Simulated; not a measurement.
# ReSb2: what a guessed cell relaxes into

The task: take a trial cell of ReSb2 to zero force and stress.

Method: DFT PBE, scalar-relativistic, plane waves, PAW.

1 further run of the same task is left out (it didn't finish).

## (1) The starting structure

The structure is hexagonal, space group P6/mmm (No. 191). Conventional cell: a = 4.518 Å, b = 4.518 Å, c = 4.654 Å, α = 90.00°, β = 90.00°, γ = 120.00°. Around Re (site symmetry 6/mmm) lie 6 Sb at 2.61 Å. Sb (site symmetry -6m2) is surrounded by 3 Sb at 2.61 Å and 3 Re at 2.61 Å.

As a file:

```xyz
3
Lattice="4.5182 0.0000 0.0000 -2.2591 3.9129 0.0000 0.0000 0.0000 4.6539" Properties=species:S:1:pos:R:3 pbc="T T T"
Re    0.0000    0.0000    2.3269
Sb    0.0000    2.6086    2.3269
Sb    2.2591    1.3043    2.3269
```

A structure generator made this guess: random cell by space group and Wyckoff sites (P6/mmm, No. 191). Lengths come from tabulated atomic sizes and are only a guess.

## (2) The guess as it stands, on a coarse mesh

Contents of input.yaml:

```yaml
crystal:
  lattice:
    - [4.51824343, 0.0, 0.0]
    - [-2.25912172, 3.9129136, 0.0]
    - [0.0, 0.0, 4.65386158]
  atoms:
    - { symbol: Re, position: [0.0, 0.0, 0.5] }
    - { symbol: Sb, position: [0.33333333, 0.66666667, 0.5] }
    - { symbol: Sb, position: [0.66666667, 0.33333333, 0.5] }
basis:
  ecutwfc: 420
kpoints:
  mp_grid: { grid: [6, 6, 4] }
hamiltonian:
  xc: pbe
scf:
  occupations: { method: gaussian, width: 0.1 }
  lower_state_search: "off"
output:
  forces: true
  stress: true
  eigenvalues: true
```

Launch:

```
$ dft run input.yaml --threads 1 --pin off --max-ram 2560MiB --backend cpu --events-out ev --progress --plain --runs-dir out
```

Output, cut to the lines that bear on the results:

```text
[...]
SCF converged after 7 iterations
Free energy (F): -23831.139452 eV
[...]
E sigma→0 (E₀):  -23831.134003 eV
Entropy (-TS):   -0.010898 eV (-3.633 meV/atom)
Fermi energy:    10.822652 eV
[...]
--- Forces (eV/Å), atoms counted from 1 ---
  atom   1  Re     0.00000000    -0.00000000     0.00000000
  atom   2  Sb    -0.00000000     0.00000000     0.00000000
  atom   3  Sb     0.00000000    -0.00000000     0.00000000
[...]
--- Stress (GPa, compression-positive) ---
       41.150356       0.000000       0.000000
       -0.000000      41.150356       0.000000
        0.000000       0.000000      -4.465212
  P = ⅓ Tr σ = 25.9452 GPa (259.452 kbar)
--- Band table (eV; the first three rows and the last of 21) ---
  k-point 0: bands = ["-68.4377", "-30.5935", "-30.5935", "-30.2479", "-18.7501", "-18.6856", "-18.6856", "-18.5949", "-18.5949", "-18.4266", "-18.4266", "-18.4098", "-18.4098", "-18.3865", "-3.1071", "4.4703", "4.4703", "6.2087", "7.4696", "9.5607", "10.1053", "10.1053", "11.3489", [...]
[...]
```

Wall time 1.4 s (1 thread of Intel Xeon 6975P-C (Granite Rapids), shared host); peak memory 0.41 GiB.

Read-out: pressure 25.9 GPa, largest force 0.00 eV/Å, gap on this mesh none (metal). A cheap, loose relaxation comes first.

## (3) A loose first relaxation

input.yaml, as its differences from that of step 2:

```diff
@@ -22 +22,6 @@
   eigenvalues: true
+relax:
+  adjacent_minimum: "off"
+  f_tol: 0.04
+  max_steps: 70
+  cell: { stress_tol: 0.4 }
```

Launch:

```
$ dft run input.yaml --threads 1 --pin off --max-ram 2560MiB --backend cpu --events-out ev --progress --plain --runs-dir out
```

Output:

```text
Warning: RAYON_NUM_THREADS=1 ignored (pool sized by the plan → 1); use --threads N
Engine: dft, x86_64-unknown-linux-gnu
Pseudopotentials: kind: paw
Pseudopotential: Re, paw, valence charge 15, recommended cutoff 420 eV (normal), Re.paw
Pseudopotential: Sb, paw, valence charge 15, recommended cutoff 420 eV (normal), Sb.paw
Functional definition: PBE
  parameter kappa = 0.804
  parameter beta = 0.06672455060314922
  exchange = pbe_x(kappa = kappa, mu = beta*pi^2/3)
  correlation = pbe_c(beta = beta)
Crystal: 3 atoms, lattice volume = 82.278 Å³
Basis set: ecut = 420 eV, 1617 PW (Γ), exchange–correlation on 64×64×64 points (8 copies of the dense FFT grid, shifted against one another)
Bands: 27, of which v1, the nominal top of the filled ones, is band 23 counted from 1 (22 counted from 0)
Symmetry: 24 space group operations
Space group: P6/mmm (ITA 191), of the structure as read, at distance tolerance 4.3e-5 Å
k-points: 21 of 144
Non-local potential: Re, projectors of the file, l = 0: 3, l = 1: 2, l = 2: 2, l = 3: 1
Non-local potential: Sb, projectors of the file, l = 0: 2, l = 1: 2, l = 2: 2, l = 3: 2
PAW form: soft (Blöchl's): semilocal exchange-correlation on the pseudo side does not see the compensation charge
PAW one-centre angular grid: Re, 590 points (default); XC on 64 Gauss nodes
PAW one-centre angular grid: Sb, 590 points (default); XC on 64 Gauss nodes
Initial density: superposition of atomic densities (neutral atoms: chi_scale 0, normalization atom), corrected by the library's trained network
Initial wavefunctions: pseudopotential atomic-orbital guess
Functional: x = pbe(κ = 0.804, μ = 0.2195149727645171), c = pbe(β = 0.06672455060314922)
SCF iter   1: F=—  HF=-23831.141474 eV  |F-HF|=—  |Δ(HF+E_count)|=         —  Δρ=1.18e-2  dr2=9.83e-2  ethr=1.77e-3  ⟨swp⟩=6.2  Hψ=2423  notcnv=0
preconditioner: auto → LDOS  [metal: Δε(μ)=0.080 eV  Ē_g=7.266 eV  σ=0.100 eV  W_gap=0.43  n_scr=20 (ndim 8)  ℏωp=16.9 eV  f_vac=0.180  D(μ)=2.16/eV (n_scr^D=20)  β→1.0]
SCF iter   2: F=—  HF=-23831.138710 eV  |F-HF|=—  |Δ(HF+E_count)|=   2.76e-3  Δρ=2.22e-3  dr2=5.28e-3  ethr=2.18e-4  ⟨swp⟩=2.0  Hψ=925  notcnv=0  defer=3
SCF iter   3: F=—  HF=-23831.139931 eV  |F-HF|=—  |Δ(HF+E_count)|=   1.22e-3  Δρ=1.34e-3  dr2=3.33e-3  ethr=1.17e-5  ⟨swp⟩=2.0  Hψ=984  notcnv=0  defer=6
SCF iter   4: F=—  HF=-23831.139500 eV  |F-HF|=—  |Δ(HF+E_count)|=   4.32e-4  Δρ=6.09e-4  dr2=4.31e-4  ethr=7.40e-6  ⟨swp⟩=2.0  Hψ=833  notcnv=0  defer=3
SCF iter   5: F=—  HF=-23831.139433 eV  |F-HF|=—  |Δ(HF+E_count)|=   6.63e-5  Δρ=1.13e-4  dr2=1.14e-5  ethr=9.57e-7  ⟨swp⟩=2.1  Hψ=722  notcnv=0  defer=6
SCF iter   6: F=—  HF=-23831.139452 eV  |F-HF|=—  |Δ(HF+E_count)|=   1.83e-5  Δρ=1.72e-5  dr2=2.80e-7  ethr=2.52e-8  ⟨swp⟩=2.1  Hψ=992  notcnv=0  defer=6
SCF iter   7: F=-23831.139452 eV  HF=-23831.139452 eV  |F-HF|=7.04e-9  |Δ(HF+E_count)|=   3.56e-7  Δρ=3.18e-6  dr2=8.78e-9  ethr=2.22e-10  ⟨swp⟩=7.9  Hψ=2609  notcnv=0
SCF 1 converged in 7 iterations: F = -23831.139452 eV  dr2 = 8.78e-9
relax step   1: F+E_penalty+E_count = -23831.13945195 eV  Δ(F+E_penalty+E_count) = +0.000e0 eV  max|allowed force component| = 1.604e-16 eV/Å  Δτ_max = 0.0000 Å  P = +25.945 GPa  Ω = 82.278 Å³  (7 SCF iters, dr2 threshold 1.00e-7 eV, accepted)
Crystal: 3 atoms, lattice volume = 89.859 Å³
Basis set: ecut = 420 eV, 1737 PW (Γ), exchange–correlation on 64×64×64 points (8 copies of the dense FFT grid, shifted against one another)
Initial density: handed on by an earlier stage of this run
Initial wavefunctions: those handed on with the density
iter 1 solved again at ethr=1.13e-3 eV; its pass at ethr=3.10e-3 eV (dr2=5.06e-1 eV) is discarded
SCF iter   1: F=—  HF=-23832.560821 eV  |F-HF|=—  |Δ(HF+E_count)|=         —  Δρ=1.38e-2  dr2=5.09e-1  ethr=1.13e-3  ⟨swp⟩=1.0  Hψ=3238  notcnv=0
preconditioner: auto → LDOS  [metal: Δε(μ)=0.012 eV  Ē_g=6.536 eV  σ=0.100 eV  W_gap=0.07  n_scr=20 (ndim 8)  ℏωp=16.2 eV  f_vac=0.141  D(μ)=4.21/eV (n_scr^D=28)  β→1.0]
SCF iter   2: F=—  HF=-23832.494795 eV  |F-HF|=—  |Δ(HF+E_count)|=   6.60e-2  Δρ=5.21e-3  dr2=2.45e-2  ethr=1.13e-3  ⟨swp⟩=2.0  Hψ=737  notcnv=0
SCF iter   3: F=—  HF=-23832.494896 eV  |F-HF|=—  |Δ(HF+E_count)|=   1.02e-4  Δρ=3.59e-3  dr2=1.54e-2  ethr=5.45e-5  ⟨swp⟩=2.0  Hψ=1180  notcnv=0
SCF iter   4: F=—  HF=-23832.491387 eV  |F-HF|=—  |Δ(HF+E_count)|=   3.51e-3  Δρ=3.43e-4  dr2=1.16e-4  ethr=3.42e-5  ⟨swp⟩=2.0  Hψ=718  notcnv=0
SCF iter   5: F=—  HF=-23832.491427 eV  |F-HF|=—  |Δ(HF+E_count)|=   3.96e-5  Δρ=6.43e-5  dr2=4.71e-6  ethr=2.58e-7  ⟨swp⟩=2.0  Hψ=983  notcnv=0
SCF iter   6: F=-23832.491428 eV  HF=-23832.491428 eV  |F-HF|=7.46e-10  |Δ(HF+E_count)|=   1.56e-6  Δρ=2.11e-5  dr2=2.81e-7  ethr=6.67e-10  ⟨swp⟩=8.4  Hψ=2850  notcnv=0
SCF 2 converged in 6 iterations: F = -23832.491428 eV  dr2 = 2.81e-7
relax step   2: F+E_penalty+E_count = -23832.49142834 eV  Δ(F+E_penalty+E_count) = -1.352e0 eV  max|allowed force component| = 3.331e-16 eV/Å  Δτ_max = 0.0000 Å  P = +8.207 GPa  Ω = 89.859 Å³  energy of the carried Pulay correction = -3.397e-3 eV  (6 SCF iters, dr2 threshold 3.00e-7 eV, accepted)
Crystal: 3 atoms, lattice volume = 89.754 Å³
iter 1 solved again at ethr=2.03e-4 eV; its pass at ethr=3.10e-3 eV (dr2=9.15e-2 eV) is discarded
SCF iter   1: F=—  HF=-23832.921593 eV  |F-HF|=—  |Δ(HF+E_count)|=         —  Δρ=6.07e-3  dr2=9.06e-2  ethr=2.03e-4  ⟨swp⟩=1.2  Hψ=3088  notcnv=0
preconditioner: auto → LDOS  [metal: Δε(μ)=0.063 eV  Ē_g=6.229 eV  σ=0.100 eV  W_gap=0.34  n_scr=20 (ndim 8)  ℏωp=16.2 eV  f_vac=0.066  D(μ)=2.61/eV (n_scr^D=20)  β→1.0]
SCF iter   2: F=—  HF=-23832.914827 eV  |F-HF|=—  |Δ(HF+E_count)|=   6.77e-3  Δρ=4.04e-3  dr2=2.60e-2  ethr=2.01e-4  ⟨swp⟩=2.0  Hψ=776  notcnv=0
SCF iter   3: F=—  HF=-23832.910633 eV  |F-HF|=—  |Δ(HF+E_count)|=   4.19e-3  Δρ=1.18e-3  dr2=3.03e-3  ethr=5.78e-5  ⟨swp⟩=2.0  Hψ=686  notcnv=0
SCF iter   4: F=—  HF=-23832.910292 eV  |F-HF|=—  |Δ(HF+E_count)|=   3.40e-4  Δρ=2.56e-4  dr2=1.35e-4  ethr=6.73e-6  ⟨swp⟩=1.8  Hψ=667  notcnv=0
SCF iter   5: F=—  HF=-23832.910293 eV  |F-HF|=—  |Δ(HF+E_count)|=   7.33e-7  Δρ=5.70e-5  dr2=3.88e-6  ethr=3.01e-7  ⟨swp⟩=2.0  Hψ=692  notcnv=0
SCF iter   6: F=-23832.910293 eV  HF=-23832.910293 eV  |F-HF|=1.68e-8  |Δ(HF+E_count)|=   1.87e-7  Δρ=9.18e-6  dr2=7.16e-8  ethr=6.67e-10  ⟨swp⟩=4.2  Hψ=2925  notcnv=0
SCF 3 converged in 6 iterations: F = -23832.910293 eV  dr2 = 7.16e-8
relax step   3: F+E_penalty+E_count = -23832.91029292 eV  Δ(F+E_penalty+E_count) = -4.189e-1 eV  max|allowed force component| = 2.220e-16 eV/Å  Δτ_max = 0.0000 Å  P = +1.402 GPa  Ω = 89.754 Å³  energy of the carried Pulay correction = -3.519e-3 eV  (6 SCF iters, dr2 threshold 3.00e-7 eV, accepted)
[... from here on, the SCF cycles and remarks between the steps are left out ...]
relax step   4: F+E_penalty+E_count = -23833.13045693 eV  Δ(F+E_penalty+E_count) = -2.202e-1 eV  max|allowed force component| = 4.071e-16 eV/Å  Δτ_max = 0.0000 Å  P = -1.647 GPa  Ω = 87.091 Å³  energy of the carried Pulay correction = -2.527e-3 eV  (6 SCF iters, dr2 threshold 3.00e-7 eV, accepted)
relax step   5: F+E_penalty+E_count = -23833.34029481 eV  Δ(F+E_penalty+E_count) = -2.098e-1 eV  max|allowed force component| = 1.110e-16 eV/Å  Δτ_max = 0.0000 Å  P = -2.788 GPa  Ω = 83.018 Å³  energy of the carried Pulay correction = -8.539e-4 eV  (6 SCF iters, dr2 threshold 3.00e-7 eV, accepted)
relax step   6: F+E_penalty+E_count = -23833.55873341 eV  Δ(F+E_penalty+E_count) = -2.184e-1 eV  max|allowed force component| = 1.110e-16 eV/Å  Δτ_max = 0.0000 Å  P = -3.240 GPa  Ω = 78.562 Å³  energy of the carried Pulay correction = +1.099e-3 eV  (6 SCF iters, dr2 threshold 3.00e-7 eV, accepted)
relax step   7: F+E_penalty+E_count = -23833.80917117 eV  Δ(F+E_penalty+E_count) = -2.504e-1 eV  max|allowed force component| = 1.234e-16 eV/Å  Δτ_max = 0.0000 Å  P = -2.951 GPa  Ω = 74.032 Å³  energy of the carried Pulay correction = +3.212e-3 eV  (6 SCF iters, dr2 threshold 3.00e-7 eV, accepted)
relax step   8: F+E_penalty+E_count = -23834.07344490 eV  Δ(F+E_penalty+E_count) = -2.643e-1 eV  max|allowed force component| = 3.207e-16 eV/Å  Δτ_max = 0.0000 Å  P = -1.713 GPa  Ω = 69.639 Å³  energy of the carried Pulay correction = +5.391e-3 eV  (6 SCF iters, dr2 threshold 3.00e-7 eV, accepted)
relax step   9: F+E_penalty+E_count = -23834.41259013 eV  Δ(F+E_penalty+E_count) = -3.391e-1 eV  max|allowed force component| = 1.480e-16 eV/Å  Δτ_max = 0.0000 Å  P = +1.899 GPa  Ω = 65.381 Å³  energy of the carried Pulay correction = +7.626e-3 eV  (6 SCF iters, dr2 threshold 3.00e-7 eV, accepted)
relax step  10: F+E_penalty+E_count = -23834.40548428 eV  Δ(F+E_penalty+E_count) = +7.106e-3 eV  max|allowed force component| = 1.850e-16 eV/Å  Δτ_max = 0.0000 Å  P = +7.812 GPa  Ω = 61.555 Å³  energy of the carried Pulay correction = +9.737e-3 eV  (6 SCF iters, dr2 threshold 3.00e-7 eV, rejected (line search))
relax step  11: F+E_penalty+E_count = -23834.51312501 eV  Δ(F+E_penalty+E_count) = -1.005e-1 eV  max|allowed force component| = 4.934e-17 eV/Å  Δτ_max = 0.0000 Å  P = +2.893 GPa  Ω = 64.096 Å³  energy of the carried Pulay correction = +8.309e-3 eV  (7 SCF iters, accepted)
relax step  12: F+E_penalty+E_count = -23834.53107792 eV  Δ(F+E_penalty+E_count) = -1.795e-2 eV  max|allowed force component| = 1.357e-16 eV/Å  Δτ_max = 0.0000 Å  P = -1.689 GPa  Ω = 66.237 Å³  energy of the carried Pulay correction = +7.055e-3 eV  (6 SCF iters, dr2 threshold 3.00e-7 eV, accepted)
relax step  13: F+E_penalty+E_count = -23834.53693440 eV  Δ(F+E_penalty+E_count) = -5.856e-3 eV  max|allowed force component| = 9.869e-17 eV/Å  Δτ_max = 0.0000 Å  P = +0.098 GPa  Ω = 65.302 Å³  energy of the carried Pulay correction = +7.591e-3 eV  (6 SCF iters, dr2 threshold 3.00e-7 eV, accepted)
relax step  14: F+E_penalty+E_count = -23834.54481938 eV  Δ(F+E_penalty+E_count) = -7.885e-3 eV  max|allowed force component| = 9.869e-17 eV/Å  Δτ_max = 0.0000 Å  P = +0.350 GPa  Ω = 65.302 Å³  stress off target by 5.85e-1 GPa  SCF on the basis re-selected at this cell (its energy is not comparable with the rows above)  (6 SCF iters)
relax step  15: F+E_penalty+E_count = -23834.54511842 eV  Δ(F+E_penalty+E_count) = -2.990e-4 eV  max|allowed force component| = 1.357e-16 eV/Å  Δτ_max = 0.0000 Å  P = +0.023 GPa  Ω = 65.464 Å³  energy of the carried Pulay correction = -6.648e-5 eV  (6 SCF iters, dr2 threshold 3.00e-7 eV, accepted)
iter 1 solved again at ethr=4.66e-8 eV; its pass at ethr=3.10e-3 eV (dr2=2.10e-5 eV) is discarded
SCF iter   1: F=—  HF=-23834.545165 eV  |F-HF|=—  |Δ(HF+E_count)|=         —  Δρ=4.55e-6  dr2=1.99e-9  ethr=4.66e-8  ⟨swp⟩=3.7  Hψ=3803  notcnv=0
eigensolver tolerance schedule: the retry pair's looser diagonalisation over-reported the residual by 10531.20 of it (diagonalisation noise at 0.19 of the residual, at the tolerance the schedule requests for it); recorded, not acted on — ethr = c·dr2/N_el stays at c = 1.0e-1
SCF iter   2: F=—  HF=-23834.545173 eV  |F-HF|=—  |Δ(HF+E_count)|=   8.07e-6  Δρ=2.30e-6  dr2=5.15e-10  ethr=4.43e-12  ⟨swp⟩=3.2  Hψ=1233  notcnv=0
iter 3 did not close the SCF: its close was put off for the readings that it lacked (scf_convergence_deferred on its scf_iter line)
SCF iter   3: F=-23834.545173 eV  HF=-23834.545173 eV  |F-HF|=8.37e-11  |Δ(HF+E_count)|=  4.33e-10  Δρ=7.40e-7  dr2=4.76e-11  ethr=1.15e-12  ⟨swp⟩=2.0  Hψ=1027  notcnv=0
iter 4 did not close the SCF: its close was put off for the readings that it lacked (scf_convergence_deferred on its scf_iter line)
SCF iter   4: F=-23834.545173 eV  HF=-23834.545173 eV  |F-HF|=3.64e-12  |Δ(HF+E_count)|=  8.73e-11  Δρ=9.56e-8  dr2=2.33e-12  ethr=1.00e-12  ⟨swp⟩=1.0  Hψ=567  notcnv=0
iter 5 did not close the SCF: its close was put off for the readings that it lacked (scf_convergence_deferred on its scf_iter line)
SCF iter   5: F=-23834.545173 eV  HF=-23834.545173 eV  |F-HF|=1.46e-11  |Δ(HF+E_count)|=  1.46e-11  Δρ=3.11e-8  dr2=3.58e-13  ethr=1.00e-12  ⟨swp⟩=1.0  Hψ=567  notcnv=0
iter 6 did not close the SCF: its close was put off for the readings that it lacked (scf_convergence_deferred on its scf_iter line)
SCF iter   6: F=-23834.545173 eV  HF=-23834.545173 eV  |F-HF|=0.00e0  |Δ(HF+E_count)|=  3.64e-12  Δρ=6.59e-9  dr2=2.17e-14  ethr=1.00e-12  ⟨swp⟩=1.0  Hψ=567  notcnv=0
SCF iter   7: F=-23834.545173 eV  HF=-23834.545173 eV  |F-HF|=7.28e-12  |Δ(HF+E_count)|=    0.00e0  Δρ=1.94e-9  dr2=1.20e-15  ethr=1.00e-12  ⟨swp⟩=1.0  Hψ=1218  notcnv=0
SCF 16 converged in 7 iterations: F = -23834.545173 eV  dr2 = 1.20e-15
relax step  16: F+E_penalty+E_count = -23834.54517258 eV  Δ(F+E_penalty+E_count) = -5.415e-5 eV  max|allowed force component| = 7.401e-17 eV/Å  Δτ_max = 0.0000 Å  P = +0.023 GPa  Ω = 65.464 Å³  stress off target by 3.73e-2 GPa  SCF on the basis re-selected at this cell (its energy is not comparable with the rows above)  (7 SCF iters)
basis re-selected at this cell: Δ(F+E_penalty+E_count) = -5.415e-5 eV, ΔP = -0.000 GPa vs the last step (what re-selecting the basis moved, of the pressure what is left beyond the Pulay correction that the steps carried, after the strain that the cell walked since its last selection, with what the two solves' SCF thresholds leave and, on support functions, any second-order correction that the steps lacked; it is no measure of the basis error at this ecutwfc). This SCF's stress stands 3.73e-2 GPa from its target on what of the cell is left free (relax.cell.stress_tol is 4.00e-1 GPa) and its largest allowed force component is 7.40e-17 eV/Å (relax.f_tol is 4.00e-2 eV/Å): within both
SCF converged after 7 iterations
Free energy (F): -23834.545173 eV
Harris-Foulkes:  -23834.545173 eV  (|F-HF|=7.28e-12)
Internal energy: -23834.539608 eV  (E = F + TS)
E sigma→0 (E₀):  -23834.542390 eV
Entropy (-TS):   -0.005564 eV (-1.855 meV/atom)
Fermi energy:    15.189256 eV
--- Per-component energies (eV) ---
  E_band       = -389.807501
  E_kinetic    = 952.390654
  E_local      = -3727.978460  (includes V_loc(G=0)·N_el)
  E_nonlocal   = 779.365842
  E_hartree    = 1618.617890
  E_xc         = -679.068866
  E_vxc        = -494.659150  (∫ρ·V_xc dr)
  E_paw        = -17812.591790  (= ΣΔE_a)
  E_vpaw       = -1136.162085  (= ΣTr[D̂ρ^β])
  E_aug_tail   = -0.000082  (compensation charges beyond the density's cutoff)
  E_ewald      = -4965.274796
  E_smearing   = -0.005564  (= −TS)
  E_closure    = -0.000000  (closes the sum)
  Σ components = -23834.545173   (vs F -23834.545173, Δ=0.00e0)
--- Forces (eV/Å), atoms counted from 1 ---
  atom   1  Re     0.00000000    -0.00000000     0.00000000
  atom   2  Sb     0.00000000     0.00000000    -0.00000000
  atom   3  Sb    -0.00000000    -0.00000000     0.00000000
  max |Σ_I F_I| component: 1.35e-29 eV/Å
--- Stress (GPa, compression-positive) ---
        0.037342      -0.000000      -0.000000
       -0.000000       0.037342      -0.000000
       -0.000000      -0.000000      -0.006134
  P = ⅓ Tr σ = 0.0228 GPa (0.228 kbar)
--- Band table (eV; the first three rows and the last of 21) ---
  k-point 0: bands = ["-64.6002", "-26.5280", "-26.5280", "-26.2165", "-14.4005", "-14.2895", "-14.2044", "-14.2044", "-14.1540", "-14.1540", "-14.1105", "-14.1105", "-14.0995", "-14.0995", "1.5634", "6.9575", "9.3189", "9.3189", "11.8953", "13.4954", "13.4954", "15.8806", "16.1119", "16.1119", "16.8632", "16.8632", "19.1277"]
  k-point 1: bands = ["-64.5925", "-26.5124", "-26.5124", "-26.3769", "-14.2687", "-14.2043", "-14.2043", "-14.1973", "-14.1973", "-14.1488", "-14.1406", "-14.1406", "-14.1058", "-14.1058", "2.6013", "8.0347", "10.0866", "10.0866", "12.3932", "13.4130", "13.4130", "14.8074", "15.8671", "15.8671", "16.7430", "17.1532", "17.1532"]
  k-point 2: bands = ["-64.5849", "-26.5337", "-26.4967", "-26.4967", "-14.2495", "-14.2495", "-14.1948", "-14.1948", "-14.1809", "-14.1809", "-14.1359", "-14.1016", "-14.1016", "-14.0063", "4.5420", "8.6706", "10.6275", "11.0988", "11.0988", "12.6761", "12.9944", "12.9944", "16.3585", "16.3585", "16.9293", "17.9095", "17.9095"]
  k-point 20: bands = ["-64.5849", "-26.5338", "-26.4968", "-26.4968", "-14.2652", "-14.2578", "-14.2156", "-14.2156", "-14.1892", "-14.1892", "-14.1724", "-14.0334", "-14.0299", "-14.0299", "6.6412", "6.6412", "9.8625", "9.8625", "9.9936", "13.6861", "13.6861", "14.0835", "14.0835", "15.5054", "17.6793", "18.5217", "18.5217"]
--- Relaxed structure (14 steps of the walk, 13 accepted, 2 SCFs on fresh bases) ---
  F+E_penalty+E_count = -23834.54517258 eV   max|allowed force component| = 7.401e-17 eV/Å   (the final SCF, on the basis selected at the relaxed cell)
  cell:  # Å, volume = 65.4643 Å³
    - [5.072851678625405, 3.241096261822112e-9, 0.0]
    - [-2.5364258421195736, 4.3932184216995855, 0.0]
    - [0.0, 0.0, 2.9374452234049313]
  atoms:
    - { symbol: Re, position: [1.4469844504648247e-34, 3.418043614905027e-37, 0.5] }
    - { symbol: Sb, position: [0.33333333333333326, 0.6666666666666665, 0.5] }
    - { symbol: Sb, position: [0.6666666666666665, 0.33333333333333326, 0.5] }
```

Run time: 22 s. Hardware: 1 thread of Intel Xeon 6975P-C (Granite Rapids), shared host; peak memory 0.43 GiB.

Step by step:

```csv
step,energy from step 1 (eV/cell),largest force component (eV/Å),pressure (GPa),volume (Å³)
1,0.0000,0.0000,25.95,82.28
2,-1.3520,0.0000,8.21,89.86
3,-1.7708,0.0000,1.40,89.75
4,-1.9910,0.0000,-1.65,87.09
5,-2.2008,0.0000,-2.79,83.02
6,-2.4193,0.0000,-3.24,78.56
7,-2.6697,0.0000,-2.95,74.03
8,-2.9340,0.0000,-1.71,69.64
9,-3.2731,0.0000,1.90,65.38
10,-3.2660,0.0000,7.81,61.56
11,-3.3737,0.0000,2.89,64.10
12,-3.3916,0.0000,-1.69,66.24
13,-3.3975,0.0000,0.10,65.30
14,-3.4054,0.0000,0.35,65.30
15,-3.4057,0.0000,0.02,65.46
16,-3.4057,0.0000,0.02,65.46
```

Step 1 is the start. Steps 14, 16 each repeat the geometry before them on a plane-wave basis chosen anew, so the energy can jump there without any move. Step 10 was tried and not accepted.

|  | before | after | change |
| --- | --- | --- | --- |
| a (Å) | 4.518 | 5.073 | +12.3 % |
| b (Å) | 4.518 | 5.073 | +12.3 % |
| c (Å) | 4.654 | 2.937 | -36.9 % |
| volume (Å³/atom) | 27.43 | 21.82 | -20.4 % |
| shortest distance (Å) | 2.609 | 2.929 | +12.3 % |
| space group (0.01 Å) | P6/mmm | P6/mmm | same |

Forces and stress were held to the start's 24 operations: a distortion of lower symmetry was not tested.

(Part 1 of 3 ends here.)
